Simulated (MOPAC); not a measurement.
# A workflow on CH6AlBO (SMILES B[O][AlH][CH3])

We compute a geometry optimisation (singlet CH6AlBO, MNDO), then a structure relaxation (singlet CH6AlBO, MNDO), then a calculation of the kind “saddle” (singlet CH6AlBO, MNDO), then a transition-state search (singlet CH6AlBO, MNDO), then vibrational wavenumbers (singlet CH6AlBO, MNDO), then a reaction path (singlet CH6AlBO, MNDO) of CH6AlBO. 

The results are computed with MOPAC 23.2.5.

8 further runs of the same task are left out: 2 that didn't finish, 6 set aside as unsound or not needed.

## (1) The system as given

CH6AlBO: 10 atoms, total charge 0, spin state singlet. SMILES: `B[O][AlH][CH3]`. Geometry: a GFN2-xTB relaxation, a rough one for these elements and not checked as a minimum. This is one conformer, not always the lowest. The run starts from this shape.

Bond lengths: B1–O2 1.330 Å, O2–Al3 1.670 Å, Al3–C4 1.986 Å, B1–H5 1.180 Å, B1–H6 1.179 Å, Al3–H7 1.532 Å, C4–H8 1.096 Å, C4–H9 1.092 Å, C4–H10 1.096 Å. Some angles: B1–O2–Al3 178.4°, O2–Al3–C4 122.2°, O2–B1–H5 119.6°, O2–B1–H6 119.7°, O2–Al3–H7 110.9°, C4–Al3–H7 127.0°, Al3–C4–H8 112.0°, Al3–C4–H9 112.1°, Al3–C4–H10 111.9°, H5–B1–H6 120.7°.

## (2) A geometry optimisation at MNDO (run 1)

The input, calc.mop:

```
MNDO CYCLES=200 GNORM=0.2 AUX(PRECISION=9) THREADS=1
CH6AlBO, MNDO

B     -0.428520 1     2.375870 1     0.401410 1
O      0.112320 1     1.170950 1     0.244440 1
Al     0.832440 1    -0.322710 1     0.044430 1
C     -0.215140 1    -1.950620 1    -0.399890 1
H     -0.653090 1     3.041710 1    -0.546210 1
H     -0.686310 1     2.764970 1     1.484510 1
H      2.348450 1    -0.229440 1     0.245790 1
H     -0.947250 1    -2.193030 1     0.378270 1
H      0.422870 1    -2.828220 1    -0.525430 1
H     -0.785770 1    -1.829470 1    -1.327320 1
```

The run is started by

```console
$ mopac calc.mop
```

calc.out:

```text
MOPAC v23.2.5
MNDO CALCULATION RESULTS
[...]
 *  GNORM      - EXIT WHEN GRADIENT NORM DROPS BELOW 0.200
[...]
           Empirical Formula: C H6 O B Al  =    10 atoms
      MOLECULAR POINT GROUP   :   C1
[...]
 CYCLE:     1 TIME:   0.000 TIME LEFT:  2.00D  GRAD.:    82.293 HEAT: -99.76492
[...]
 CYCLE:    32 TIME:   0.000 TIME LEFT:  2.00D  GRAD.:     0.128 HEAT: -109.3067
[...]
     SCF FIELD WAS ACHIEVED
[...]
          FINAL HEAT OF FORMATION =       -109.30673 KCAL/MOL =    -457.33934 KJ/MOL
          COSMO AREA              =        123.96 SQUARE ANGSTROMS
          COSMO VOLUME            =        109.87 CUBIC ANGSTROMS
          GRADIENT NORM           =          0.12841          =       0.04061 PER ATOM
          IONIZATION POTENTIAL    =         10.732188 EV
          HOMO LUMO ENERGIES (EV) =        -10.732  0.480
          NO. OF FILLED LEVELS    =         11
          MOLECULAR WEIGHT        =         71.8493         POINT GROUP:  Cs
[...]
                             CARTESIAN COORDINATES
   1    B       -0.444637303     2.279727091     0.388722226
   2    O        0.109813179     1.110384644     0.227024067
   3   Al        0.848720808    -0.346922006     0.025631410
   4    C       -0.187817255    -1.798721114    -0.355405920
   5    H       -0.594848833     2.995402077    -0.531784759
   6    H       -0.800170326     2.623368501     1.455235309
   7    H        2.246676957    -0.361719976     0.164847777
   8    H       -0.933563528    -1.989973656     0.443055553
   9    H        0.415225508    -2.721461163    -0.465486235
  10    H       -0.750205620    -1.662022072    -1.301616089
           Empirical Formula: C H6 O B Al  =    10 atoms
[...]
              NET ATOMIC CHARGES AND DIPOLE CONTRIBUTIONS
  ATOM NO.   TYPE          CHARGE      No. of ELECS.   s-Pop       p-Pop
    1          B           0.140181        2.8598     1.17740     1.68242
    2          O          -0.438066        6.4381     1.66659     4.77147
    3         Al           0.888174        2.1118     0.87563     1.23619
    4          C          -0.199509        4.1995     1.25374     2.94577
    5          H          -0.061396        1.0614     1.06140
    6          H          -0.061226        1.0612     1.06123
    7          H          -0.252098        1.2521     1.25210
    8          H          -0.005025        1.0050     1.00503
    9          H          -0.006002        1.0060     1.00600
   10          H          -0.005032        1.0050     1.00503
 DIPOLE           X         Y         Z       TOTAL
 POINT-CHG.     0.989    -1.608    -0.203     1.899
 HYBRID        -0.574     0.230    -0.015     0.619
 SUM            0.415    -1.378    -0.217     1.456
[...]
 * JOB ENDED NORMALLY *
[...]
```

Run time: 0.06 s. Hardware: 1 thread of Arm Neoverse V1, shared host.

The path in brief:

| step | energy from the first frame kept (eV) | largest force (eV/Å) |
| --- | --- | --- |
| 0 | 0.0000 | 2.3208 |
| 2 | -0.1941 | 1.7815 |
| 4 | -0.3349 | 1.0592 |
| 6 | -0.3904 | 0.3164 |
| 8 | -0.4014 | 0.3476 |
| 10 | -0.4073 | 0.1113 |
| 12 | -0.4097 | 0.0845 |
| 14 | -0.4101 | 0.0533 |
| 16 | -0.4104 | 0.0275 |
| 18 | -0.4110 | 0.0579 |
| 20 | -0.4116 | 0.0324 |
| 22 | -0.4118 | 0.0282 |
| 24 | -0.4127 | 0.0557 |
| 26 | -0.4136 | 0.0250 |
| 28 | -0.4137 | 0.0157 |
| 30 | -0.4138 | 0.0089 |
| 31 | -0.4138 | 0.0028 |

After the run. Bond lengths: B1–O2 1.304 Å, O2–Al3 1.646 Å, Al3–C4 1.824 Å, B1–H5 1.176 Å, B1–H6 1.176 Å, Al3–H7 1.405 Å, C4–H8 1.109 Å, C4–H9 1.108 Å, C4–H10 1.109 Å. Some angles: B1–O2–Al3 178.5°, O2–Al3–C4 118.4°, O2–B1–H5 120.2°, O2–B1–H6 120.2°, O2–Al3–H7 116.3°, C4–Al3–H7 125.3°, Al3–C4–H8 111.6°, Al3–C4–H9 112.0°, Al3–C4–H10 111.6°, H5–B1–H6 119.6°.

## (3) Base: a structure relaxation at MNDO (run 2)

The input, job.mop:

```
MNDO CYCLES=200 SINGLET GNORM=0.2 THREADS=1 AUX(PRECISION=6)


B     -0.428520 1     2.375870 1     0.401410 1
O      0.112320 1     1.170950 1     0.244440 1
Al     0.832440 1    -0.322710 1     0.044430 1
C     -0.215140 1    -1.950620 1    -0.399890 1
H     -0.653090 1     3.041710 1    -0.546210 1
H      0.286142 1     0.612763 1     1.124493 1
H      2.348450 1    -0.229440 1     0.245790 1
H     -0.947250 1    -2.193030 1     0.378270 1
H      0.422870 1    -2.828220 1    -0.525430 1
H     -0.785770 1    -1.829470 1    -1.327320 1
```

The run is started by

```console
$ mopac job.mop
```

job.out:

```text
MOPAC v23.2.5
MNDO CALCULATION RESULTS
[...]
 *  GNORM      - EXIT WHEN GRADIENT NORM DROPS BELOW 0.200
[...]
           Empirical Formula: C H6 O B Al  =    10 atoms
      MOLECULAR POINT GROUP   :   C1
[...]
 CYCLE:     1 TIME:   0.004 TIME LEFT:  2.00D  GRAD.:   233.225 HEAT:  32.67643
[...]
 CYCLE:    96 TIME:   0.000 TIME LEFT:  2.00D  GRAD.:     0.131 HEAT: -53.01798
[...]
     SCF FIELD WAS ACHIEVED
[...]
          FINAL HEAT OF FORMATION =        -53.01798 KCAL/MOL =    -221.82722 KJ/MOL
          COSMO AREA              =        118.60 SQUARE ANGSTROMS
          COSMO VOLUME            =        107.64 CUBIC ANGSTROMS
          GRADIENT NORM           =          0.13109          =       0.04146 PER ATOM
          IONIZATION POTENTIAL    =          9.881606 EV
          HOMO LUMO ENERGIES (EV) =         -9.882  1.202
          NO. OF FILLED LEVELS    =         11
          MOLECULAR WEIGHT        =         71.8493         POINT GROUP:  C1
[...]
                             CARTESIAN COORDINATES
   1    B       -0.372814942     1.958174389     0.191792109
   2    O        0.190374457     1.000096446     1.065450050
   3   Al        0.678082292    -0.053373662    -0.363976619
   4    C       -0.229782309    -1.647588287    -0.440928914
   5    H       -0.045325646     1.168035987    -1.049278898
   6    H        0.258146088     1.040651417     2.000742059
   7    H        2.080067775     0.006247082    -0.534723221
   8    H       -1.321221079    -1.547437864    -0.278101276
   9    H        0.147153399    -2.365260440     0.315988889
  10    H       -0.091695650    -2.118905050    -1.434873771
           Empirical Formula: C H6 O B Al  =    10 atoms
[...]
              NET ATOMIC CHARGES AND DIPOLE CONTRIBUTIONS
  ATOM NO.   TYPE          CHARGE      No. of ELECS.   s-Pop       p-Pop
    1          B           0.100577        2.8994     1.90876     0.99067
    2          O          -0.323819        6.3238     1.67390     4.64992
    3         Al           0.644383        2.3556     0.88535     1.47026
    4          C          -0.156702        4.1567     1.25034     2.90636
    5          H          -0.249698        1.2497     1.24970
    6          H           0.265687        0.7343     0.73431
    7          H          -0.235782        1.2358     1.23578
    8          H          -0.021027        1.0210     1.02103
    9          H          -0.017608        1.0176     1.01761
   10          H          -0.006010        1.0060     1.00601
 DIPOLE           X         Y         Z       TOTAL
 POINT-CHG.    -0.053     0.803     2.101     2.250
 HYBRID         0.067    -0.794     0.872     1.181
 SUM            0.014     0.009     2.973     2.973
[...]
 * JOB ENDED NORMALLY *
[...]
```

Run time: 0.16 s. Hardware: 1 thread of Arm Neoverse V1, shared host.

Step by step:

| step | energy from the first frame kept (eV) | largest force (eV/Å) |
| --- | --- | --- |
| 0 | 0.0000 | 7.0588 |
| 4 | -2.0146 | 3.3732 |
| 8 | -2.4057 | 1.6187 |
| 12 | -2.6896 | 0.4942 |
| 16 | -3.1367 | 1.6989 |
| 20 | -3.4661 | 1.3607 |
| 24 | -3.6720 | 0.2067 |
| 28 | -3.6985 | 0.1146 |
| 32 | -3.7052 | 0.0590 |
| 36 | -3.7064 | 0.0451 |
| 40 | -3.7076 | 0.0438 |
| 44 | -3.7078 | 0.0078 |
| 48 | -3.7078 | 0.0066 |
| 52 | -3.7079 | 0.0096 |
| 56 | -3.7081 | 0.0424 |
| 60 | -3.7090 | 0.0437 |
| 64 | -3.7100 | 0.0894 |
| 68 | -3.7124 | 0.0464 |
| 72 | -3.7133 | 0.0474 |
| 76 | -3.7138 | 0.0263 |
| 80 | -3.7151 | 0.0563 |
| 84 | -3.7156 | 0.0497 |
| 88 | -3.7158 | 0.0623 |
| 92 | -3.7160 | 0.0093 |
| 95 | -3.7161 | 0.0034 |

After the run. Bond lengths: B1–O2 1.414 Å, O2–Al3 1.841 Å, Al3–C4 1.836 Å, Al3–H5 1.576 Å, O2–H6 0.939 Å, Al3–H7 1.414 Å, C4–H8 1.108 Å, C4–H9 1.109 Å, C4–H10 1.109 Å. Some angles: B1–O2–Al3 90.8°, O2–Al3–C4 113.5°, B1–O2–H6 128.0°, Al3–O2–H6 141.2°, O2–Al3–H5 76.9°, O2–Al3–H7 109.4°, C4–Al3–H5 115.3°, C4–Al3–H7 121.5°, Al3–C4–H8 113.7°, Al3–C4–H9 111.4°.

## (4) A calculation of the kind “saddle” at MNDO (run 3)

The input, mol.mop:

```
MNDO SADDLE XYZ AUX(PRECISION=9) THREADS=1


B     -0.444637     2.279727     0.388722
O      0.109813     1.110385     0.227024
Al     0.848721    -0.346922     0.025631
C     -0.187817    -1.798721    -0.355406
H     -0.594849     2.995402    -0.531785
H     -0.800170     2.623369     1.455235
H      2.246677    -0.361720     0.164848
H     -0.933564    -1.989974     0.443056
H      0.415226    -2.721461    -0.465486
H     -0.750206    -1.662022    -1.301616

B     -0.372815     1.958174     0.191792
O      0.190374     1.000096     1.065450
Al     0.678082    -0.053374    -0.363977
C     -0.229782    -1.647588    -0.440929
H     -0.045326     1.168036    -1.049279
H      0.258146     1.040651     2.000742
H      2.080068     0.006247    -0.534723
H     -1.321221    -1.547438    -0.278101
H      0.147153    -2.365260     0.315989
H     -0.091696    -2.118905    -1.434874
```

The run is started by

```console
$ mopac mol.mop
```

mol.out:

```text
MOPAC v23.2.5
MNDO CALCULATION RESULTS
[...]
           Empirical Formula: C H6 O B Al  =    10 atoms
      MOLECULAR POINT GROUP   :   Cs
[...]
 GRADIENT NORM       0.130523
[...]
 GRADIENT NORM       2.923431
[...]
 GRADIENT NORM      60.927293
[...]
     SCF FIELD WAS ACHIEVED
[...]
          FINAL HEAT OF FORMATION =          3.32510 KCAL/MOL =      13.91220 KJ/MOL
          COSMO AREA              =        123.15 SQUARE ANGSTROMS
          COSMO VOLUME            =        111.32 CUBIC ANGSTROMS
          GRADIENT NORM           =          4.47005          =       1.41355 PER ATOM
          IONIZATION POTENTIAL    =          8.232418 EV
          HOMO LUMO ENERGIES (EV) =         -8.232 -0.023
          NO. OF FILLED LEVELS    =         11
          MOLECULAR WEIGHT        =         71.8493         POINT GROUP:  C1
[...]
                             CARTESIAN COORDINATES
   1    B       -0.273444261     2.077621773     0.529219567
   2    O        0.443092525     0.893800405     0.662952533
   3   Al        0.998797343    -0.438202595    -0.233928225
   4    C       -0.139038096    -1.844561942    -0.433446078
   5    H       -0.511473422     2.362762712    -0.610165438
   6    H       -0.112888175     1.361773524     1.701045319
   7    H        2.279538059    -0.324253764    -0.789660034
   8    H       -1.199906258    -1.571074825    -0.267946913
   9    H        0.090928747    -2.665039597     0.274968691
  10    H       -0.067310155    -2.258423701    -1.459634241
           Empirical Formula: C H6 O B Al  =    10 atoms
[...]
              NET ATOMIC CHARGES AND DIPOLE CONTRIBUTIONS
  ATOM NO.   TYPE          CHARGE      No. of ELECS.   s-Pop       p-Pop
    1          B          -0.100100        3.1001     1.55533     1.54477
    2          O          -0.454158        6.4542     1.76024     4.69392
    3         Al           0.831937        2.1681     0.92597     1.24209
    4          C          -0.205220        4.2052     1.25369     2.95153
    5          H          -0.157838        1.1578     1.15784
    6          H           0.345600        0.6544     0.65440
    7          H          -0.249163        1.2492     1.24916
    8          H          -0.005643        1.0056     1.00564
    9          H          -0.004146        1.0041     1.00415
   10          H          -0.001268        1.0013     1.00127
 DIPOLE           X         Y         Z       TOTAL
 POINT-CHG.     0.796    -1.915     2.034     2.905
 HYBRID        -0.024    -0.707    -0.854     1.109
 SUM            0.772    -2.622     1.180     2.977
[...]
 * JOB ENDED NORMALLY *
[...]
```

Run time: 1.9 s. Hardware: 1 thread of Arm Neoverse V1, shared host.

(Continued in part 2 of 2.)
